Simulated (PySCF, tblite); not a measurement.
# C7H7NO: protonation, NMR shifts

Aim: compute the protonation, NMR shifts of C7H7NO (`Nc1ccc(C=O)cc1`).

Programs: tblite 0.8.0 and PySCF 2.14.0, with routines of our own; each step states its level. All values are computed. Atoms count from 0.

### Step 1. The starting structure

16 atoms, charge 0, multiplicity 1; geometry from: start built from the parent or by distance geometry.

### Step 2. Relaxing the molecule with GFN2-xTB

What the job is given:

```
{"job": {"kind": "relax", "xc": "GFN2-xTB", "basis": "xTB"}, "charge": 0, "multiplicity": 1}
N      2.833100    -0.250600     0.195700
C      1.377700    -0.104300     0.068600
C      0.590500    -0.877500     0.935700
C     -0.814500    -0.719300     0.796600
C     -1.379200     0.123800    -0.093600
C     -2.819400     0.274300    -0.241200
O     -3.544200    -0.416400     0.531900
C     -0.528300     0.885900    -0.932700
C      0.856800     0.750800    -0.842000
H      3.155400    -1.141800     0.619100
H      3.454000     0.517400    -0.126100
H      1.004600    -1.557400     1.661100
H     -1.501800    -1.294900     1.461100
H     -3.293100     0.932400    -0.944400
H     -0.913800     1.576700    -1.670100
H      1.506700     1.318900    -1.442600
```

The run is started by

```bash
> OMP_NUM_THREADS=1 python redox_run.py task.json out
```

This one command runs all jobs of the session in turn.

Output:

```text
step      E/eV     max force
  0    -693.46902    4.970
  1    -693.87039    4.525
  2    -694.06280    1.534
  3    -694.11024    0.561
  4    -694.13619    0.397
  5    -694.15501    0.324
  6    -694.16392    0.285
  7    -694.17357    0.243
  8    -694.18033    0.242
  9    -694.18878    0.278
 10    -694.19708    0.314
 11    -694.20618    0.287
 12    -694.21613    0.299
 13    -694.22675    0.322
 14    -694.23586    0.210
 15    -694.24088    0.157
 16    -694.24324    0.141
 17    -694.24498    0.115
 18    -694.24680    0.122
 19    -694.24839    0.101
 20    -694.24960    0.070
 21    -694.25025    0.067
 22    -694.25063    0.043
 23    -694.25091    0.041
 24    -694.25113    0.041
 25    -694.25142    0.049
 26    -694.25180    0.052
 27    -694.25221    0.051
 28    -694.25255    0.047
 29    -694.25284    0.045
 30    -694.25314    0.053
 31    -694.25348    0.043
 32    -694.25382    0.046
 33    -694.25413    0.053
 34    -694.25443    0.054
 35    -694.25474    0.050
 36    -694.25492    0.029
 37    -694.25503    0.028
 38    -694.25512    0.024
 39    -694.25522    0.025
 40    -694.25532    0.025
 41    -694.25544    0.032
 42    -694.25558    0.040
 43    -694.25572    0.037
 44    -694.25580    0.018
 45    -694.25583    0.014
 46    -694.25585    0.012
 47    -694.25587    0.014
 48    -694.25590    0.014
 49    -694.25592    0.011
 50    -694.25594    0.010
```

The steps of the relaxation: (not every step is listed)

| step | energy from step 0 (eV) | largest force (eV/Å) |
| --- | --- | --- |
| 0 | 0.0000 | 4.9699 |
| 1 | -0.4014 | 4.5251 |
| 2 | -0.5938 | 1.5341 |
| 3 | -0.6412 | 0.5606 |
| 4 | -0.6672 | 0.3971 |
| 5 | -0.6860 | 0.3238 |
| 6 | -0.6949 | 0.2845 |
| 7 | -0.7046 | 0.2430 |
| 8 | -0.7113 | 0.2419 |
| 11 | -0.7372 | 0.2872 |
| 14 | -0.7668 | 0.2095 |
| 17 | -0.7760 | 0.1151 |
| 20 | -0.7806 | 0.0701 |
| 23 | -0.7819 | 0.0412 |
| 26 | -0.7828 | 0.0518 |
| 29 | -0.7838 | 0.0449 |
| 32 | -0.7848 | 0.0464 |
| 35 | -0.7857 | 0.0505 |
| 38 | -0.7861 | 0.0237 |
| 41 | -0.7864 | 0.0319 |
| 44 | -0.7868 | 0.0176 |
| 45 | -0.7868 | 0.0136 |
| 46 | -0.7868 | 0.0124 |
| 47 | -0.7868 | 0.0144 |
| 48 | -0.7869 | 0.0141 |
| 49 | -0.7869 | 0.0107 |
| 50 | -0.7869 | 0.0095 |

Close pairs (by a distance rule), those that changed most:

| bond | before (Å) | after (Å) | change (Å) |
| --- | --- | --- | --- |
| N0–C1 | 1.468 | 1.365 | -0.103 |
| C5–O6 | 1.265 | 1.209 | -0.056 |
| C3–C4 | 1.350 | 1.400 | +0.050 |
| C2–C3 | 1.421 | 1.373 | -0.048 |
| C1–C8 | 1.353 | 1.401 | +0.048 |
| C5–H13 | 1.073 | 1.110 | +0.037 |
| C3–H12 | 1.116 | 1.080 | -0.036 |
| N0–H10 | 1.039 | 1.005 | -0.034 |

The final coordinates are the input of the step that follows.

### Step 3. Vibrational analysis with GFN2-xTB

What the job is given:

```
{"job": {"kind": "ir", "xc": "GFN2-xTB", "basis": "xTB"}, "charge": 0, "multiplicity": 1}
N      2.769467    -0.327160     0.119871
C      1.416738    -0.146686     0.081019
C      0.573274    -0.905623     0.903536
C     -0.789879    -0.769264     0.814761
C     -1.363303     0.125971    -0.095542
C     -2.810223     0.250914    -0.190479
O     -3.618107    -0.362349     0.467182
C     -0.520942     0.888928    -0.908927
C      0.844492     0.758220    -0.822651
H      3.162666    -0.826087     0.898659
H      3.359796     0.354392    -0.324409
H      1.010228    -1.601863     1.605089
H     -1.447331    -1.348699     1.445357
H     -3.143074     0.986307    -0.952948
H     -0.950982     1.589796    -1.610429
H      1.491981     1.351091    -1.452912
```

Output:

```text
mode    cm-1     km/mol
  1      90.1      1.44
  2     166.2     10.10
  3     187.2      5.35
  4     302.7      1.76
  5     359.9     16.59
  6     370.4      4.05
  7     372.4    376.07
  8     405.9     17.00
  9     433.4      5.13
 10     480.0      2.15
 11     589.5     11.16
 12     617.4      4.71
 13     669.5      3.25
 14     783.5     15.04
 15     801.4     37.61
 16     856.3      0.24
 17     884.1     21.53
 18     904.1      0.10
 19     921.9      0.17
 20     927.7      0.41
 21    1002.1      5.56
 22    1010.5      1.09
 23    1135.8      2.98
 24    1179.6     76.62
 25    1232.6     24.09
 26    1268.9      5.11
 27    1332.1    245.88
 28    1344.1     12.70
 29    1393.2     28.37
 30    1439.8      2.57
 31    1471.1     28.49
 32    1521.6    107.75
 33    1560.1     23.03
 34    1602.4    591.50
 35    1727.8    436.11
 36    2730.8    169.59
 37    3068.4     14.12
 38    3074.0     41.85
 39    3080.4     46.19
 40    3097.8     11.27
 41    3480.3     22.81
 42    3539.0      3.16
ZPE 319.498  H(298)-E 343.283  G(298)-E 234.765 kJ/mol  S 363.97 J/(mol K)
```

The strongest bands and the atoms that carry them (share of the mass-weighted mode):

| cm⁻¹ | km/mol | atoms |
| --- | --- | --- |
| 372 | 376.1 | H9 41 %, H10 34 %, N0 20 % |
| 1180 | 76.6 | H14 36 %, H12 21 %, H15 20 % |
| 1332 | 245.9 | C1 29 %, C4 13 % |
| 1522 | 107.8 | C1 25 %, N0 16 %, C3 10 % |
| 1602 | 591.5 | C2 23 %, C8 19 %, C7 18 %, C3 16 % |
| 1728 | 436.1 | C5 59 %, O6 36 % |
| 2731 | 169.6 | H13 94 % |
| 3080 | 46.2 | H15 47 %, H14 43 % |

### Step 4. Geometry optimisation at PBE0-D3(BJ)/def2-SVP

The job, as its differences from that of step 3:

```diff
@@ -1,2 +1,2 @@
-{"job": {"kind": "ir", "xc": "GFN2-xTB", "basis": "xTB"}, "charge": 0, "multiplicity": 1}
+{"job": {"xc": "PBE0", "basis": "def2-SVP", "d3": "d3bj", "grid": 1, "kind": "geom"}, "charge": 0, "multiplicity": 1}
 N      2.769467    -0.327160     0.119871
```

Output:

```text
step   0  E = -400.19948952  max force = 0.008698
step   1  E = -400.20064947  max force = 0.001302
step   2  E = -400.20066119  max force = 0.000176
optimisation converged
```

Wall time 52 s (1 thread of Arm Neoverse N1, shared host); peak memory 0.65 GiB.

Along the way:

| step | energy from step 0 (eV) | largest force component (eV/Å) |
| --- | --- | --- |
| 0 | 0.0000 | 0.4473 |
| 1 | -0.0316 | 0.0670 |
| 2 | -0.0319 | 0.0091 |

Close pairs (by a distance rule), those that changed most:

| bond | before (Å) | after (Å) | change (Å) |
| --- | --- | --- | --- |
| C7–H14 | 1.081 | 1.095 | +0.014 |
| C3–H12 | 1.080 | 1.093 | +0.013 |
| C2–H11 | 1.081 | 1.093 | +0.013 |
| C8–H15 | 1.081 | 1.093 | +0.012 |
| C5–H13 | 1.110 | 1.123 | +0.012 |
| C4–C5 | 1.455 | 1.467 | +0.012 |
| C1–C2 | 1.401 | 1.413 | +0.012 |
| C7–C8 | 1.374 | 1.385 | +0.011 |

The next job starts from the end point, and lists it.

| at the end point | value |
| --- | --- |
| point group (found at 0.08 Å tolerance) | C1 |
| rotational constants (GHz, main isotopes) | 5.057, 0.999, 0.835 |
| dipole moment (D) | 5.78 |

### Step 5. Single point (C₇H₇NO): wB97X-D3(BJ)/def2-TZVP

Geometry: PBE0-D3(BJ)/def2-SVP.

What the job is given:

```
{"job": {"kind": "sp", "xc": "wB97X", "basis": "def2-TZVP", "d3": "d3bj", "grid": 2}, "charge": 0, "multiplicity": 1}
N      2.786077    -0.302858     0.151213
C      1.431609    -0.146997     0.081423
C      0.576170    -0.917938     0.900468
C     -0.795254    -0.784766     0.804796
C     -1.369369     0.116321    -0.105804
C     -2.827508     0.248806    -0.200461
O     -3.625738    -0.374965     0.459054
C     -0.523156     0.881859    -0.917378
C      0.853980     0.758352    -0.832029
H      3.181229    -0.795405     0.938730
H      3.381615     0.386022    -0.284221
H      1.012500    -1.624332     1.612010
H     -1.465185    -1.375363     1.434572
H     -3.172752     1.000182    -0.959659
H     -0.959553     1.588866    -1.629959
H      1.502378     1.360597    -1.473826
```

Output:

```text
coarse grid: 14096 points
cycle   1  E = -401.1023755422  dE =  2.119e+00  |g| = 8.444e-01  |ddm| = 3.661e+00
cycle   2  E = -400.9971813269  dE =  1.052e-01  |g| = 1.226e+00  |ddm| = 4.322e+00
cycle   3  E = -401.2630014495  dE = -2.658e-01  |g| = 7.509e-02  |ddm| = 3.077e+00
cycle   4  E = -401.2644717679  dE = -1.470e-03  |g| = 4.978e-02  |ddm| = 1.689e-01
cycle   5  E = -401.2651348833  dE = -6.631e-04  |g| = 1.350e-02  |ddm| = 7.643e-02
cycle   6  E = -401.2652097544  dE = -7.487e-05  |g| = 5.167e-03  |ddm| = 4.249e-02
cycle   7  E = -401.2652259312  dE = -1.618e-05  |g| = 2.286e-03  |ddm| = 2.132e-02
cycle   8  E = -401.2652295857  dE = -3.654e-06  |g| = 6.514e-04  |ddm| = 1.506e-02
final grid: 138264 points
cycle   9  E = -401.2409064796  dE = -5.718e-05  |g| = 5.030e-03  |ddm| = 7.533e-02
cycle  10  E = -401.2409049139  dE =  1.566e-06  |g| = 6.175e-03  |ddm| = 1.408e-02
cycle  11  E = -401.2409112789  dE = -6.365e-06  |g| = 5.909e-04  |ddm| = 8.261e-03
cycle  12  E = -401.2409113499  dE = -7.104e-08  |g| = 2.767e-04  |ddm| = 9.567e-04
cycle  13  E = -401.2409113732  dE = -2.330e-08  |g| = 7.499e-05  |ddm| = 4.165e-04
cycle  14  E = -401.2409113758  dE = -2.569e-09  |g| = 3.178e-05  |ddm| = 2.173e-04
converged SCF energy = -401.2409113758
```

Wall time 66 s (1 thread of Arm Neoverse N1, shared host); peak memory 1.5 GiB.

Orbitals, density, ELF and potential are computed afterwards from the orbital file.

Frontier orbitals at wB97X/def2-TZVP, with the share of their density that lies nearest to each atom:

| orbital | energy (eV) | lies on |
| --- | --- | --- |
| HOMO | -8.40 | C4 22 %; N0 21 %; C1, C2, C8 about 11 % each |
| LUMO | 0.72 | C5 21 %; O6 16 %; C1 16 % |

ELF in a plane through or near 16 of the atoms.

Ten even steps from ' ' (0.00) to '@' (1.00):
```
                                                        
                                                        
                                                        
                  ==####--    ==%%##::                  
                ::@@@@@@%%  ..@@@@@@##                  
                ..@@@@@@@@::--@@@@@@##    ++++          
        ..####::  --@@@@++**++**@@%%..  %%@@@@**        
        --@@@@%%..  ==--****--%%++--  --@@@@@@##        
        --@@@@@@==::**%%--**++==%%++::++@@@@@@::        
          ==##::==%%::--**..::**--::%%++..++::          
          ==##::==%%--::++..::**--..@@==::**++==--      
        ::@@@@@@==::**%%--**++==%%++::::##--**%%**::    
        --@@@@%%..  ==--@@++--##==--  ::%%**##%%++..    
        ..####--  --%%@@++++****@@%%....%%%%%%**--      
                ..@@@@@@@@::--@@@@@@++  --++==..        
                ::@@@@@@%%....@@@@@@==    ..            
                  ==%%%%--    --##**..                  
                                                        
                                                        
                                                        
```
The map spans 12.3 Å across and 9.5 Å up, centred on the molecule. Atoms in the plane (x, y in Å): N0 (-2.8, 0.0), C1 (-1.4, 0.0), C2 (-0.7, -1.2), C3 (0.7, -1.2), C4 (1.4, 0.0), C5 (2.8, 0.0), O6 (3.5, -1.0), C7 (0.7, 1.2), C8 (-0.7, 1.2), H9 (-3.3, -0.9), H10 (-3.3, 0.8), H11 (-1.3, -2.2), H12 (1.2, -2.1), H13 (3.3, 1.0), H14 (1.2, 2.2), H15 (-1.3, 2.2).

On the surface of density 0.002 e/bohr³ the electrostatic potential runs from -1.88 V near O6 to 2.32 V near H10.

### Step 6. Relaxing the molecule with GFN2-xTB

This step treats C7H8NO+, `[NH2+]=C1C=CC(=CO)C=C1`.

What the job is given:

```
{"job": {"kind": "relax", "xc": "GFN2-xTB", "basis": "xTB"}, "charge": 1, "multiplicity": 1}
N      2.802300    -0.309000     0.145900
C      1.420900    -0.138300     0.058400
C      0.593600    -0.925600     0.903700
C     -0.797700    -0.770100     0.784200
C     -1.372600     0.112500    -0.094500
C     -2.838500     0.247100    -0.209200
O     -3.625300    -0.369100     0.448000
C     -0.511700     0.890900    -0.912400
C      0.863000     0.751500    -0.833300
H      3.171900    -0.798100     0.944000
H      3.374700     0.382100    -0.291100
H      1.004000    -1.631000     1.611900
H     -1.476400    -1.373000     1.451200
H     -3.165300     0.998300    -0.968500
H     -0.967000     1.605800    -1.629500
H      1.496000     1.362500    -1.452800
H     -4.482200    -0.738800     0.790000
```

Output:

```text
step      E/eV     max force
  0    -695.50710    6.306
  1    -695.84966    6.564
  2    -696.16852    1.853
  3    -696.32468    1.852
  4    -696.51633    2.588
  5    -696.62375    1.935
  6    -696.78628    0.840
  7    -696.82419    0.755
  8    -696.86003    0.539
  9    -696.87327    0.315
 10    -696.88066    0.331
 11    -696.88449    0.321
 12    -696.88727    0.207
 13    -696.89036    0.120
 14    -696.89223    0.132
 15    -696.89424    0.141
 16    -696.89661    0.125
 17    -696.89977    0.141
 18    -696.90275    0.144
 19    -696.90467    0.112
 20    -696.90594    0.111
 21    -696.90725    0.115
 22    -696.90868    0.100
 23    -696.90979    0.072
 24    -696.91039    0.052
 25    -696.91075    0.047
 26    -696.91108    0.046
 27    -696.91136    0.039
 28    -696.91153    0.030
 29    -696.91162    0.023
 30    -696.91171    0.025
 31    -696.91180    0.023
 32    -696.91189    0.025
 33    -696.91195    0.023
 34    -696.91199    0.017
 35    -696.91202    0.013
 36    -696.91204    0.010
```

The steps of the relaxation: (not every step is listed)

| step | energy from step 0 (eV) | largest force (eV/Å) |
| --- | --- | --- |
| 0 | 0.0000 | 6.3064 |
| 1 | -0.3426 | 6.5642 |
| 2 | -0.6614 | 1.8528 |
| 3 | -0.8176 | 1.8517 |
| 4 | -1.0092 | 2.5878 |
| 5 | -1.1166 | 1.9351 |
| 6 | -1.2792 | 0.8395 |
| 7 | -1.3171 | 0.7552 |
| 8 | -1.3529 | 0.5393 |
| 10 | -1.3736 | 0.3307 |
| 12 | -1.3802 | 0.2069 |
| 14 | -1.3851 | 0.1317 |
| 16 | -1.3895 | 0.1254 |
| 18 | -1.3956 | 0.1438 |
| 20 | -1.3988 | 0.1111 |
| 22 | -1.4016 | 0.1002 |
| 24 | -1.4033 | 0.0523 |
| 26 | -1.4040 | 0.0463 |
| 28 | -1.4044 | 0.0300 |
| 30 | -1.4046 | 0.0255 |
| 31 | -1.4047 | 0.0231 |
| 32 | -1.4048 | 0.0249 |
| 33 | -1.4049 | 0.0233 |
| 34 | -1.4049 | 0.0172 |
| 35 | -1.4049 | 0.0128 |
| 36 | -1.4049 | 0.0099 |

Close pairs (by a distance rule), those that changed most:

| bond | before (Å) | after (Å) | change (Å) |
| --- | --- | --- | --- |
| C5–O6 | 1.196 | 1.302 | +0.106 |
| C4–C5 | 1.477 | 1.383 | -0.094 |
| N0–C1 | 1.395 | 1.326 | -0.068 |
| C3–C4 | 1.372 | 1.429 | +0.057 |
| C2–C3 | 1.405 | 1.357 | -0.048 |
| C3–H12 | 1.127 | 1.079 | -0.048 |
| C1–C8 | 1.378 | 1.422 | +0.044 |
| C7–H14 | 1.110 | 1.079 | -0.031 |

The next job starts from the end point, and lists it.

### Step 7. Infrared spectrum with GFN2-xTB

What the job is given:

```
{"job": {"kind": "ir", "xc": "GFN2-xTB", "basis": "xTB"}, "charge": 1, "multiplicity": 1}
N      2.739694    -0.204995     0.198768
C      1.419485    -0.118623     0.105947
C      0.583707    -0.921139     0.929827
C     -0.766970    -0.830328     0.842252
C     -1.381862     0.074145    -0.077351
C     -2.756978     0.190612    -0.166331
O     -3.562079    -0.513559     0.575388
C     -0.537363     0.871406    -0.907043
C      0.813871     0.777482    -0.817167
H      3.172473    -0.838883     0.853038
H      3.342091     0.360639    -0.379335
H      1.045424    -1.602535     1.628114
H     -1.405684    -1.436106     1.465678
H     -3.172271     0.898924    -0.879820
H     -0.989212     1.554797    -1.609404
H      1.451072     1.383176    -1.443510
H     -4.505795    -0.347538     0.427050
```

Output:

```text
mode    cm-1     km/mol
  1      84.0      8.25
  2     187.8      6.01
  3     195.4      8.56
  4     286.1     26.17
  5     364.4      0.94
  6     377.6      8.76
  7     406.5      0.58
  8     463.3     38.63
  9     532.2    279.38
 10     555.5     20.13
 11     556.5      4.29
 12     581.4    112.85
 13     601.1      6.77
 14     696.6      0.02
 15     778.4      5.56
 16     827.0     12.50
 17     841.6     36.83
 18     869.0      9.01
 19     889.3      0.31
 20     923.5      0.08
 21     926.2      0.03
 22     968.9      5.26
 23     982.3      1.55
 24    1131.6    107.29
 25    1142.9    181.32
 26    1181.9     15.45
 27    1239.0      6.91
 28    1270.1    129.92
 29    1302.0    337.88
 30    1344.5     36.31
 31    1368.0      2.37
 32    1427.0     20.76
 33    1469.9     36.98
 34    1514.2   1339.52
 35    1517.7      7.13
 36    1575.6     70.28
 37    1615.7    213.11
 38    3007.7     16.68
 39    3093.9      0.12
 40    3097.2      1.77
 41    3104.7      3.68
 42    3113.0      0.41
 43    3432.9    576.46
 44    3437.6      7.98
 45    3493.2     39.68
ZPE 351.554  H(298)-E 375.295  G(298)-E 267.063 kJ/mol  S 363.01 J/(mol K)
```

The strongest bands and the atoms that carry them (share of the mass-weighted mode):

| cm⁻¹ | km/mol | atoms |
| --- | --- | --- |
| 532 | 279.4 | H10 43 %, H9 38 %, N0 18 % |
| 581 | 112.8 | H16 74 % |
| 1143 | 181.3 | H16 53 %, H12 22 % |
| 1270 | 129.9 | H11 30 %, H12 17 %, C5 12 % |
| 1302 | 337.9 | H13 46 %, O6 24 %, C5 15 % |
| 1514 | 1339.5 | C5 26 %, C1 23 %, N0 18 %, C4 13 % |
| 1616 | 213.1 | C2 23 %, C8 23 %, C7 19 %, C3 18 % |
| 3433 | 576.5 | H16 65 %, H9 15 %, H10 15 % |

### Step 8. Geometry optimisation at PBE0-D3(BJ)/def2-SVP

This step treats C₇H₈NO+, `[NH2+]=C1C=CC(=CO)C=C1`.

The job, as its differences from that of step 7:

```diff
@@ -1,2 +1,2 @@
-{"job": {"kind": "ir", "xc": "GFN2-xTB", "basis": "xTB"}, "charge": 1, "multiplicity": 1}
+{"job": {"xc": "PBE0", "basis": "def2-SVP", "d3": "d3bj", "grid": 1, "kind": "geom"}, "charge": 1, "multiplicity": 1}
 N      2.739694    -0.204995     0.198768
```

Output:

```text
step   0  E = -400.56436082  max force = 0.006977
step   1  E = -400.56548637  max force = 0.001208
step   2  E = -400.56536424  max force = 0.001560
step   3  E = -400.56552613  max force = 0.000237
step   4  E = -400.56553597  max force = 0.000226
optimisation converged
```

It took 92 s on 1 thread of Arm Neoverse N1, shared host; peak memory 0.8 GiB.

The steps of the relaxation: (the energy doesn't fall at every step)

| step | energy from step 0 (eV) | largest force component (eV/Å) |
| --- | --- | --- |
| 0 | 0.0000 | 0.3588 |
| 1 | -0.0306 | 0.0621 |
| 2 | -0.0273 | 0.0802 |
| 3 | -0.0317 | 0.0122 |
| 4 | -0.0320 | 0.0116 |

Distances of close pairs at the start and the end, largest changes first:

| bond | before (Å) | after (Å) | change (Å) |
| --- | --- | --- | --- |
| C7–H14 | 1.079 | 1.093 | +0.014 |
| C3–H12 | 1.079 | 1.092 | +0.013 |
| C2–H11 | 1.079 | 1.092 | +0.013 |
| C8–H15 | 1.079 | 1.092 | +0.012 |
| C5–H13 | 1.088 | 1.098 | +0.011 |
| C1–C2 | 1.422 | 1.431 | +0.010 |
| C7–C8 | 1.357 | 1.364 | +0.007 |
| C1–C8 | 1.422 | 1.428 | +0.007 |

The final coordinates are the input of the step that follows.

| at the end point | value |
| --- | --- |
| point group (found at 0.08 Å tolerance) | Cs |
| rotational constants (GHz, main isotopes) | 4.851, 0.997, 0.827 |

### Step 9. Single point (C₇H₈NO+, [NH2+]=C1C=CC(=CO)C=C1): wB97X-D3(BJ)/def2-TZVP

Geometry: PBE0-D3(BJ)/def2-SVP.

What the job is given:

```
{"job": {"kind": "sp", "xc": "wB97X", "basis": "def2-TZVP", "d3": "d3bj", "grid": 2}, "charge": 1, "multiplicity": 1}
N      2.742835    -0.205455     0.196550
C      1.420451    -0.112218     0.112178
C      0.586190    -0.920490     0.948603
C     -0.770443    -0.830357     0.862262
C     -1.382647     0.073686    -0.063427
C     -2.756397     0.182254    -0.179793
O     -3.561550    -0.534560     0.545157
C     -0.543759     0.881244    -0.892554
C      0.815074     0.793530    -0.811755
H      3.185587    -0.843186     0.847070
H      3.349565     0.357343    -0.387450
H      1.050605    -1.610989     1.655994
H     -1.404100    -1.448474     1.501337
H     -3.194908     0.888306    -0.897717
H     -0.998206     1.576890    -1.602843
H      1.449669     1.411271    -1.450367
H     -4.495022    -0.355455     0.360605
```

Output:

```text
coarse grid: 14712 points
cycle   1  E = -401.5418513044  dE =  2.416e+00  |g| = 6.019e-01  |ddm| = 3.664e+00
cycle   2  E = -401.5713334394  dE = -2.948e-02  |g| = 5.717e-01  |ddm| = 1.197e+00
cycle   3  E = -401.6268554555  dE = -5.552e-02  |g| = 8.342e-02  |ddm| = 6.075e-01
cycle   4  E = -401.6281641316  dE = -1.309e-03  |g| = 3.437e-02  |ddm| = 1.456e-01
cycle   5  E = -401.6284242926  dE = -2.602e-04  |g| = 8.772e-03  |ddm| = 4.746e-02
cycle   6  E = -401.6284488620  dE = -2.457e-05  |g| = 2.311e-03  |ddm| = 1.616e-02
cycle   7  E = -401.6284525963  dE = -3.734e-06  |g| = 1.385e-03  |ddm| = 5.676e-03
final grid: 143632 points
cycle   8  E = -401.6022379046  dE = -6.327e-05  |g| = 3.803e-03  |ddm| = 6.802e-02
cycle   9  E = -401.6022389918  dE = -1.087e-06  |g| = 3.362e-03  |ddm| = 7.212e-03
cycle  10  E = -401.6022409268  dE = -1.935e-06  |g| = 5.656e-04  |ddm| = 3.225e-03
cycle  11  E = -401.6022410058  dE = -7.899e-08  |g| = 2.104e-04  |ddm| = 9.161e-04
cycle  12  E = -401.6022410206  dE = -1.487e-08  |g| = 6.202e-05  |ddm| = 2.867e-04
cycle  13  E = -401.6022410231  dE = -2.470e-09  |g| = 3.295e-05  |ddm| = 1.332e-04
converged SCF energy = -401.6022410231
```

Wall time 53 s (1 thread of Arm Neoverse N1, shared host); peak memory 1.5 GiB.

(Part 1 of 4 ends here.)
